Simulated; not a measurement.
# BaN2: which structure is lowest, part 3 of 3

Aim: relax 2 candidate structures of BaN2 by the same steps and rank them by energy.

DFT PBE, scalar-relativistic, plane waves, PAW.

## Step 8: Full relaxation (candidate B)

File input.yaml:

```yaml
crystal:
  lattice:
    - [0.0, 3.5417334446, 3.5417334446]
    - [3.5417334446, 0.0, 3.5417334446]
    - [3.5417334446, 3.5417334446, 0.0]
  atoms:
    - { symbol: Ba, position: [0.5, 0.5, 0.5] }
    - { symbol: Ba, position: [0.75, 0.75, 0.75] }
    - { symbol: "N", position: [0.125, 0.125, 0.125] }
    - { symbol: "N", position: [0.625, 0.125, 0.125] }
    - { symbol: "N", position: [0.125, 0.125, 0.625] }
    - { symbol: "N", position: [0.125, 0.625, 0.125] }
basis:
  ecutwfc: 420
kpoints:
  mp_grid: { grid: [10, 10, 10] }
hamiltonian:
  xc: pbe
scf:
  occupations: { method: gaussian, width: 0.1 }
output:
  forces: true
  stress: true
  eigenvalues: true
relax:
  adjacent_minimum: "off"
  f_tol: 0.01
  max_steps: 80
  cell: { stress_tol: 0.05 }
```

Command:

```console
> dft run input.yaml --threads 1 --pin off --max-ram 2560MiB --backend cpu --events-out ev --progress --plain --runs-dir out
```

What it wrote:

```text
Warning: RAYON_NUM_THREADS=1 ignored (pool sized by the plan → 1); use --threads N
Engine: dft, aarch64-unknown-linux-gnu
Pseudopotentials: kind: paw
Pseudopotential: Ba, paw, valence charge 10, recommended cutoff 420 eV (normal), Ba.paw
Pseudopotential: N, paw, valence charge 5, recommended cutoff 420 eV (normal), N.paw
Functional definition: PBE
  parameter kappa = 0.804
  parameter beta = 0.06672455060314922
  exchange = pbe_x(kappa = kappa, mu = beta*pi^2/3)
  correlation = pbe_c(beta = beta)
Crystal: 6 atoms, lattice volume = 88.854 Å³
Basis set: ecut = 420 eV, 1807 PW (Γ), exchange–correlation on 72×72×72 points (8 copies of the dense FFT grid, shifted against one another)
Bands: 26, of which v1, the nominal top of the filled ones, is band 20 counted from 1 (19 counted from 0)
Symmetry: 48 space group operations
Space group: Fd-3m (ITA 227), of the structure as read, at distance tolerance 4.5e-5 Å
k-points: 47 of 1000
Non-local potential: Ba, projectors of the file, l = 0: 3, l = 1: 2, l = 2: 2, l = 3: 2
Non-local potential: N, projectors of the file, l = 0: 2, l = 1: 2, l = 2: 1
PAW form: soft (Blöchl's): semilocal exchange-correlation on the pseudo side does not see the compensation charge
PAW one-centre angular grid: Ba, 194 points (default); XC on 64 Gauss nodes
PAW one-centre angular grid: N, 110 points (default); XC on 64 Gauss nodes
Initial density: superposition of atomic densities (neutral atoms: chi_scale 0, normalization atom), corrected by the library's trained network
Initial wavefunctions: pseudopotential atomic-orbital guess
Functional: x = pbe(κ = 0.804, μ = 0.2195149727645171), c = pbe(β = 0.06672455060314922)
SCF iter   1: F=—  HF=-13425.685188 eV  |F-HF|=—  |Δ(HF+E_count)|=         —  Δρ=4.93e-3  dr2=3.09e-2  ethr=1.77e-3  ⟨swp⟩=8.2  Hψ=6698  notcnv=0
preconditioner: auto → Kerker (q_TF=auto, 2.388 Å⁻¹)  [metal: Δε(μ)=0.019 eV  Ē_g=9.857 eV  σ=0.100 eV  W_gap=0.11  n_scr=14 (ndim 8)  ℏωp=23.6 eV  f_vac=0.000  D(μ)=3.73/eV (n_scr^D=26)]
SCF iter   2: F=—  HF=-13425.678230 eV  |F-HF|=—  |Δ(HF+E_count)|=   6.96e-3  Δρ=1.94e-3  dr2=6.11e-3  ethr=7.71e-5  ⟨swp⟩=2.2  Hψ=2205  notcnv=0  defer=2
SCF iter   3: F=—  HF=-13425.677014 eV  |F-HF|=—  |Δ(HF+E_count)|=   1.22e-3  Δρ=6.69e-4  dr2=6.25e-4  ethr=1.53e-5  ⟨swp⟩=2.0  Hψ=1521  notcnv=0  defer=2
SCF iter   4: F=—  HF=-13425.676820 eV  |F-HF|=—  |Δ(HF+E_count)|=   1.94e-4  Δρ=1.29e-4  dr2=1.76e-5  ethr=1.56e-6  ⟨swp⟩=2.1  Hψ=1980  notcnv=0  defer=2
SCF iter   5: F=—  HF=-13425.676829 eV  |F-HF|=—  |Δ(HF+E_count)|=   8.32e-6  Δρ=3.15e-5  dr2=6.90e-7  ethr=4.40e-8  ⟨swp⟩=2.3  Hψ=2137  notcnv=0  defer=2
SCF iter   6: F=-13425.676829 eV  HF=-13425.676829 eV  |F-HF|=2.96e-9  |Δ(HF+E_count)|=   1.77e-7  Δρ=5.72e-6  dr2=3.44e-8  ethr=2.50e-10  ⟨swp⟩=8.5  Hψ=6429  notcnv=0
SCF 1 converged in 6 iterations: F = -13425.676829 eV  dr2 = 3.44e-8
relax step   1: F+E_penalty+E_count = -13425.67682869 eV  Δ(F+E_penalty+E_count) = +0.000e0 eV  max|allowed force component| = 4.240e-18 eV/Å  Δτ_max = 0.0000 Å  P = -0.117 GPa  Ω = 88.854 Å³  (6 SCF iters, dr2 threshold 1.00e-7 eV, accepted)
Crystal: 6 atoms, lattice volume = 88.550 Å³
Basis set: ecut = 420 eV, 1759 PW (Γ), exchange–correlation on 72×72×72 points (8 copies of the dense FFT grid, shifted against one another)
Initial density: handed on by an earlier stage of this run
Initial wavefunctions: those handed on with the density
iter 1 solved again at ethr=4.64e-7 eV; its pass at ethr=3.10e-3 eV (dr2=1.85e-4 eV) is discarded
SCF iter   1: F=—  HF=-13425.677513 eV  |F-HF|=—  |Δ(HF+E_count)|=         —  Δρ=3.35e-4  dr2=1.97e-4  ethr=4.64e-7  ⟨swp⟩=2.6  Hψ=6583  notcnv=0
preconditioner: auto → Kerker (q_TF=auto, 2.390 Å⁻¹)  [metal: Δε(μ)=0.026 eV  Ē_g=9.839 eV  σ=0.100 eV  W_gap=0.14  n_scr=14 (ndim 8)  ℏωp=23.7 eV  f_vac=0.000  D(μ)=3.70/eV (n_scr^D=26)]
SCF iter   2: F=—  HF=-13425.677475 eV  |F-HF|=—  |Δ(HF+E_count)|=   3.81e-5  Δρ=1.75e-4  dr2=6.75e-5  ethr=4.64e-7  ⟨swp⟩=1.0  Hψ=1224  notcnv=0
SCF iter   3: F=—  HF=-13425.677461 eV  |F-HF|=—  |Δ(HF+E_count)|=   1.44e-5  Δρ=5.74e-5  dr2=6.18e-6  ethr=1.69e-7  ⟨swp⟩=2.2  Hψ=1566  notcnv=0
SCF iter   4: F=—  HF=-13425.677458 eV  |F-HF|=—  |Δ(HF+E_count)|=   2.54e-6  Δρ=1.62e-5  dr2=2.06e-7  ethr=1.55e-8  ⟨swp⟩=2.0  Hψ=1570  notcnv=0
iter 5 did not close the SCF: its close was put off for the readings that it lacked (scf_convergence_deferred on its scf_iter line)
SCF iter   5: F=-13425.677458 eV  HF=-13425.677458 eV  |F-HF|=1.48e-9  |Δ(HF+E_count)|=   9.52e-9  Δρ=2.71e-6  dr2=2.83e-9  ethr=5.16e-10  ⟨swp⟩=2.1  Hψ=1963  notcnv=0
SCF iter   6: F=-13425.677458 eV  HF=-13425.677458 eV  |F-HF|=2.73e-11  |Δ(HF+E_count)|=   1.77e-9  Δρ=3.02e-7  dr2=4.67e-11  ethr=7.07e-12  ⟨swp⟩=2.4  Hψ=3857  notcnv=0
SCF 2 converged in 6 iterations: F = -13425.677458 eV  dr2 = 4.67e-11
relax step   2: F+E_penalty+E_count = -13425.67745808 eV  Δ(F+E_penalty+E_count) = -6.294e-4 eV  max|allowed force component| = 6.602e-18 eV/Å  Δτ_max = 0.0000 Å  P = +0.215 GPa  Ω = 88.550 Å³  energy of the carried Pulay correction = +7.216e-4 eV  (6 SCF iters, dr2 threshold 3.42e-8 eV, rejected (line search))
Crystal: 6 atoms, lattice volume = 88.747 Å³
iter 1 solved again at ethr=1.91e-7 eV; its pass at ethr=3.10e-3 eV (dr2=7.63e-5 eV) is discarded
SCF iter   1: F=—  HF=-13425.677142 eV  |F-HF|=—  |Δ(HF+E_count)|=         —  Δρ=2.16e-4  dr2=8.10e-5  ethr=1.91e-7  ⟨swp⟩=2.4  Hψ=6501  notcnv=0
preconditioner: auto → Kerker (q_TF=auto, 2.389 Å⁻¹)  [metal: Δε(μ)=0.025 eV  Ē_g=9.830 eV  σ=0.100 eV  W_gap=0.14  n_scr=14 (ndim 8)  ℏωp=23.7 eV  f_vac=0.000  D(μ)=3.68/eV (n_scr^D=26)]
SCF iter   2: F=—  HF=-13425.677135 eV  |F-HF|=—  |Δ(HF+E_count)|=   7.21e-6  Δρ=1.12e-4  dr2=2.77e-5  ethr=1.91e-7  ⟨swp⟩=1.1  Hψ=1227  notcnv=0
SCF iter   3: F=—  HF=-13425.677126 eV  |F-HF|=—  |Δ(HF+E_count)|=   9.16e-6  Δρ=3.66e-5  dr2=2.53e-6  ethr=6.93e-8  ⟨swp⟩=2.2  Hψ=1556  notcnv=0
SCF iter   4: F=—  HF=-13425.677122 eV  |F-HF|=—  |Δ(HF+E_count)|=   3.23e-6  Δρ=1.04e-5  dr2=8.63e-8  ethr=6.33e-9  ⟨swp⟩=2.0  Hψ=1584  notcnv=0
SCF iter   5: F=—  HF=-13425.677122 eV  |F-HF|=—  |Δ(HF+E_count)|=   3.22e-9  Δρ=1.73e-6  dr2=1.18e-9  ethr=2.16e-10  ⟨swp⟩=2.1  Hψ=1974  notcnv=0
SCF iter   6: F=-13425.677122 eV  HF=-13425.677122 eV  |F-HF|=1.27e-11  |Δ(HF+E_count)|=  7.79e-10  Δρ=1.95e-7  dr2=2.06e-11  ethr=1.00e-12  ⟨swp⟩=3.7  Hψ=5441  notcnv=0
SCF 3 converged in 6 iterations: F = -13425.677122 eV  dr2 = 2.06e-11
relax step   3: F+E_penalty+E_count = -13425.67712233 eV  Δ(F+E_penalty+E_count) = -2.936e-4 eV  max|allowed force component| = 2.111e-17 eV/Å  Δτ_max = 0.0000 Å  P = -0.000 GPa  Ω = 88.747 Å³  energy of the carried Pulay correction = +2.544e-4 eV  (6 SCF iters, accepted)
Initial wavefunctions: pseudopotential atomic-orbital guess (no wavefunctions were taken with the density)
iter 1 solved again at ethr=9.56e-8 eV; its pass at ethr=3.10e-3 eV (dr2=3.83e-5 eV) is discarded
SCF iter   1: F=—  HF=-13425.676833 eV  |F-HF|=—  |Δ(HF+E_count)|=         —  Δρ=6.20e-6  dr2=6.11e-9  ethr=9.56e-8  ⟨swp⟩=3.0  Hψ=9923  notcnv=0
eigensolver tolerance schedule: the retry pair's looser diagonalisation over-reported the residual by 6254.92 of it (diagonalisation noise at 0.24 of the residual, at the tolerance the schedule requests for it); recorded, not acted on — ethr = c·dr2/N_el stays at c = 1.0e-1
preconditioner: auto → Kerker (q_TF=auto, 2.389 Å⁻¹)  [metal: Δε(μ)=0.025 eV  Ē_g=9.832 eV  σ=0.100 eV  W_gap=0.14  n_scr=14 (ndim 8)  ℏωp=23.7 eV  f_vac=0.000  D(μ)=3.69/eV (n_scr^D=26)]
SCF iter   2: F=—  HF=-13425.676842 eV  |F-HF|=—  |Δ(HF+E_count)|=   8.41e-6  Δρ=3.04e-6  dr2=9.89e-10  ethr=1.53e-11  ⟨swp⟩=3.0  Hψ=2727  notcnv=0
SCF iter   3: F=—  HF=-13425.676842 eV  |F-HF|=—  |Δ(HF+E_count)|=   4.67e-9  Δρ=8.23e-7  dr2=1.02e-10  ethr=2.47e-12  ⟨swp⟩=2.0  Hψ=2066  notcnv=0
iter 4 did not close the SCF: its close was put off for the readings that it lacked (scf_convergence_deferred on its scf_iter line)
SCF iter   4: F=-13425.676842 eV  HF=-13425.676842 eV  |F-HF|=9.09e-12  |Δ(HF+E_count)|=  3.66e-10  Δρ=3.84e-8  dr2=1.81e-12  ethr=1.00e-12  ⟨swp⟩=2.0  Hψ=2070  notcnv=0
iter 5 did not close the SCF: its close was put off for the readings that it lacked (scf_convergence_deferred on its scf_iter line)
SCF iter   5: F=-13425.676842 eV  HF=-13425.676842 eV  |F-HF|=3.64e-12  |Δ(HF+E_count)|=  1.82e-12  Δρ=1.26e-8  dr2=2.40e-13  ethr=1.00e-12  ⟨swp⟩=1.0  Hψ=1222  notcnv=0
iter 6 did not close the SCF: its close was put off for the readings that it lacked (scf_convergence_deferred on its scf_iter line)
SCF iter   6: F=-13425.676842 eV  HF=-13425.676842 eV  |F-HF|=1.82e-12  |Δ(HF+E_count)|=  1.82e-12  Δρ=2.26e-9  dr2=6.24e-15  ethr=1.00e-12  ⟨swp⟩=1.0  Hψ=1222  notcnv=0
iter 7 did not close the SCF: its close was put off for the readings that it lacked (scf_convergence_deferred on its scf_iter line)
SCF iter   7: F=-13425.676842 eV  HF=-13425.676842 eV  |F-HF|=5.46e-12  |Δ(HF+E_count)|=  1.82e-12  Δρ=3.67e-10  dr2=4.47e-17  ethr=1.00e-12  ⟨swp⟩=1.0  Hψ=1222  notcnv=0
SCF iter   8: F=-13425.676842 eV  HF=-13425.676842 eV  |F-HF|=1.82e-12  |Δ(HF+E_count)|=  1.82e-12  Δρ=8.94e-11  dr2=7.63e-18  ethr=1.00e-12  ⟨swp⟩=2.0  Hψ=2732  notcnv=0
SCF 4 converged in 8 iterations: F = -13425.676842 eV  dr2 = 7.63e-18
relax step   4: F+E_penalty+E_count = -13425.67684188 eV  Δ(F+E_penalty+E_count) = +2.804e-4 eV  max|allowed force component| = 2.139e-17 eV/Å  Δτ_max = 0.0000 Å  P = -0.005 GPa  Ω = 88.747 Å³  stress off target by 5.14e-3 GPa  SCF on the basis re-selected at this cell (its energy is not comparable with the rows above)  (8 SCF iters)
basis re-selected at this cell: Δ(F+E_penalty+E_count) = +2.804e-4 eV, ΔP = -0.005 GPa vs the last step (what re-selecting the basis moved, of the pressure what is left beyond the Pulay correction that the steps carried, after the strain that the cell walked since its last selection, with what the two solves' SCF thresholds leave and, on support functions, any second-order correction that the steps lacked; it is no measure of the basis error at this ecutwfc). This SCF's stress stands 5.14e-3 GPa from its target on what of the cell is left free (relax.cell.stress_tol is 5.00e-2 GPa) and its largest allowed force component is 2.14e-17 eV/Å (relax.f_tol is 1.00e-2 eV/Å): within both
SCF converged after 8 iterations
Free energy (F): -13425.676842 eV
Harris-Foulkes:  -13425.676842 eV  (|F-HF|=1.82e-12)
Internal energy: -13425.658385 eV  (E = F + TS)
E sigma→0 (E₀):  -13425.667614 eV
Entropy (-TS):   -0.018456 eV (-3.076 meV/atom)
Fermi energy:    10.540246 eV
--- Per-component energies (eV) ---
  E_band       = 41.704324
  E_kinetic    = 827.941935
  E_local      = -847.226436  (includes V_loc(G=0)·N_el)
  E_nonlocal   = 303.049536
  E_hartree    = 234.351803
  E_xc         = -571.555564
  E_vxc        = -570.225487  (∫ρ·V_xc dr)
  E_paw        = -10954.489081  (= ΣΔE_a)
  E_vpaw       = -140.539124  (= ΣTr[D̂ρ^β])
  E_aug_tail   = 0.000293  (compensation charges beyond the density's cutoff)
  E_ewald      = -2417.730872
  E_smearing   = -0.018456  (= −TS)
  E_closure    = 0.000000  (closes the sum)
  Σ components = -13425.676842   (vs F -13425.676842, Δ=0.00e0)
--- Forces (eV/Å), atoms counted from 1 ---
  atom   1  Ba    -0.00000000     0.00000000     0.00000000
  atom   2  Ba     0.00000000    -0.00000000    -0.00000000
  atom   3  N      0.00000000     0.00000000    -0.00000000
  atom   4  N      0.00000000    -0.00000000    -0.00000000
  atom   5  N      0.00000000    -0.00000000    -0.00000000
  atom   6  N      0.00000000    -0.00000000    -0.00000000
  max |Σ_I F_I| component: 2.31e-18 eV/Å
--- Stress (GPa, compression-positive) ---
       -0.005139       0.000000       0.000000
        0.000000      -0.005139      -0.000000
        0.000000      -0.000000      -0.005139
  P = ⅓ Tr σ = -0.0051 GPa (-0.051 kbar)
--- Band table (eV; the first three rows and the last of 47) ---
  k-point 0: bands = ["-16.8386", "-15.3455", "-3.8263", "-2.5716", "-2.5716", "-2.5716", "-0.9152", "-0.9152", "-0.9152", "-0.8537", "-0.8537", "-0.8537", "5.9062", "7.1628", "7.1628", "8.0930", "8.0930", "8.0930", "11.5876", "11.5876", "11.5876", "12.8377", "12.8377", "12.8377", "15.7126", "15.7126"]
  k-point 1: bands = ["-16.8135", "-15.3761", "-3.8793", "-2.6302", "-2.6047", "-2.6047", "-1.0485", "-1.0048", "-1.0048", "-0.7280", "-0.7280", "-0.5469", "6.0316", "7.2920", "7.2920", "7.9638", "8.0957", "8.0957", "11.4319", "11.4319", "11.5959", "12.6561", "12.8064", "12.8064", "15.7125", "15.7125"]
  k-point 2: bands = ["-16.7424", "-15.4615", "-4.0765", "-2.6802", "-2.6802", "-2.6015", "-1.1334", "-1.1334", "-1.1243", "-0.5105", "-0.5105", "-0.1603", "6.3425", "7.6336", "7.6336", "7.7778", "8.1149", "8.1149", "11.0373", "11.0373", "11.6166", "12.1607", "12.7303", "12.7303", "15.6938", "15.6938"]
  k-point 46: bands = ["-16.1286", "-16.1286", "-4.1934", "-4.1934", "-2.3832", "-2.3832", "-1.3699", "-1.3699", "-0.2728", "-0.2728", "0.2533", "0.2533", "7.9205", "7.9205", "8.3866", "8.3866", "9.3194", "9.3194", "9.6878", "9.6878", "10.6392", "10.6392", "12.0399", "12.0399", "14.2313", "14.2313"]
--- Relaxed structure (3 steps of the walk, 2 accepted, 1 SCFs on fresh bases) ---
  F+E_penalty+E_count = -13425.67684188 eV   max|allowed force component| = 2.139e-17 eV/Å   (the final SCF, on the basis selected at the relaxed cell)
  cell:  # Å, volume = 88.7469 Å³
    - [0.0, 3.5403083051571147, 3.5403083051571147]
    - [3.5403083051571147, 1.019074406579118e-34, 3.5403083051571147]
    - [3.5403083051571147, 3.5403083051571147, -1.528611609868677e-34]
  atoms:
    - { symbol: Ba, position: [0.49999999999999994, 0.49999999999999994, 0.49999999999999994] }
    - { symbol: Ba, position: [0.75, 0.75, 0.75] }
    - { symbol: N, position: [0.12499999999999999, 0.12499999999999999, 0.12499999999999999] }
    - { symbol: N, position: [0.6249999999999999, 0.125, 0.125] }
    - { symbol: N, position: [0.12499999999999999, 0.12499999999999999, 0.6249999999999999] }
    - { symbol: N, position: [0.125, 0.6249999999999999, 0.125] }
```

Run time: 31 s. Hardware: 1 thread of Arm Neoverse V2, shared host; peak memory 0.4 GiB.

Step by step:

```
step  E - E(step 1) (eV/cell)  largest force component (eV/Å)  pressure (GPa)  volume (Å³)
   1                   0.0000                          0.0000           -0.12        88.85
   2                  -0.0006                          0.0000            0.22        88.55
   3                  -0.0003                          0.0000            0.00        88.75
   4                   0.0000                          0.0000           -0.01        88.75
```

Step 1 is the start. Step 4 repeats the geometry before it on a plane-wave basis chosen anew for that cell, so its energy need not be comparable with the rows above. Step 2 was tried and not accepted.

Lengths and angles in the start's conventional setting:

|  | before | after | change |
| --- | --- | --- | --- |
| a (Å) | 7.083 | 7.081 | 0.0 % |
| b (Å) | 7.083 | 7.081 | 0.0 % |
| c (Å) | 7.083 | 7.081 | 0.0 % |
| volume (Å³/atom) | 14.81 | 14.79 | -0.1 % |
| shortest distance (Å) | 2.504 | 2.503 | 0.0 % |
| space group (0.01 Å) | Fd-3m | Fd-3m | same |

Forces and stress were held to the start's 48 operations: a distortion of lower symmetry was not tested.

## Step 9: Ranking

This closing draws on all 3 parts.

Formation energies count from the elements, computed with the same settings in runs not shown here.

```
candidate                                    start  space group at the end  atoms  volume (Å³/atom)  energy above the lowest (meV/atom)  gap on the mesh (eV)  formation energy (eV/atom)
        A              AlB2 type (P6/mmm, No. 191)                  P6/mmm      3             15.10                                 0.0                  0.00                      +0.878
        B  cubic Laves (C15) type (Fd-3m, No. 227)                   Fd-3m      6             14.79                               698.9                  0.00                      +1.577
```

In words: A (P6/mmm) is lowest, 699 meV/atom under B. Other structures, not tried here, may lie lower. The lowest formation energy here, +0.88 eV/atom, is positive, so the elements lie lower than the structures tried; another structure of the compound can lie lower. With holes in the anion's p shell and no spin polarisation, a magnetic state may well lie lower, so these values are doubtful.
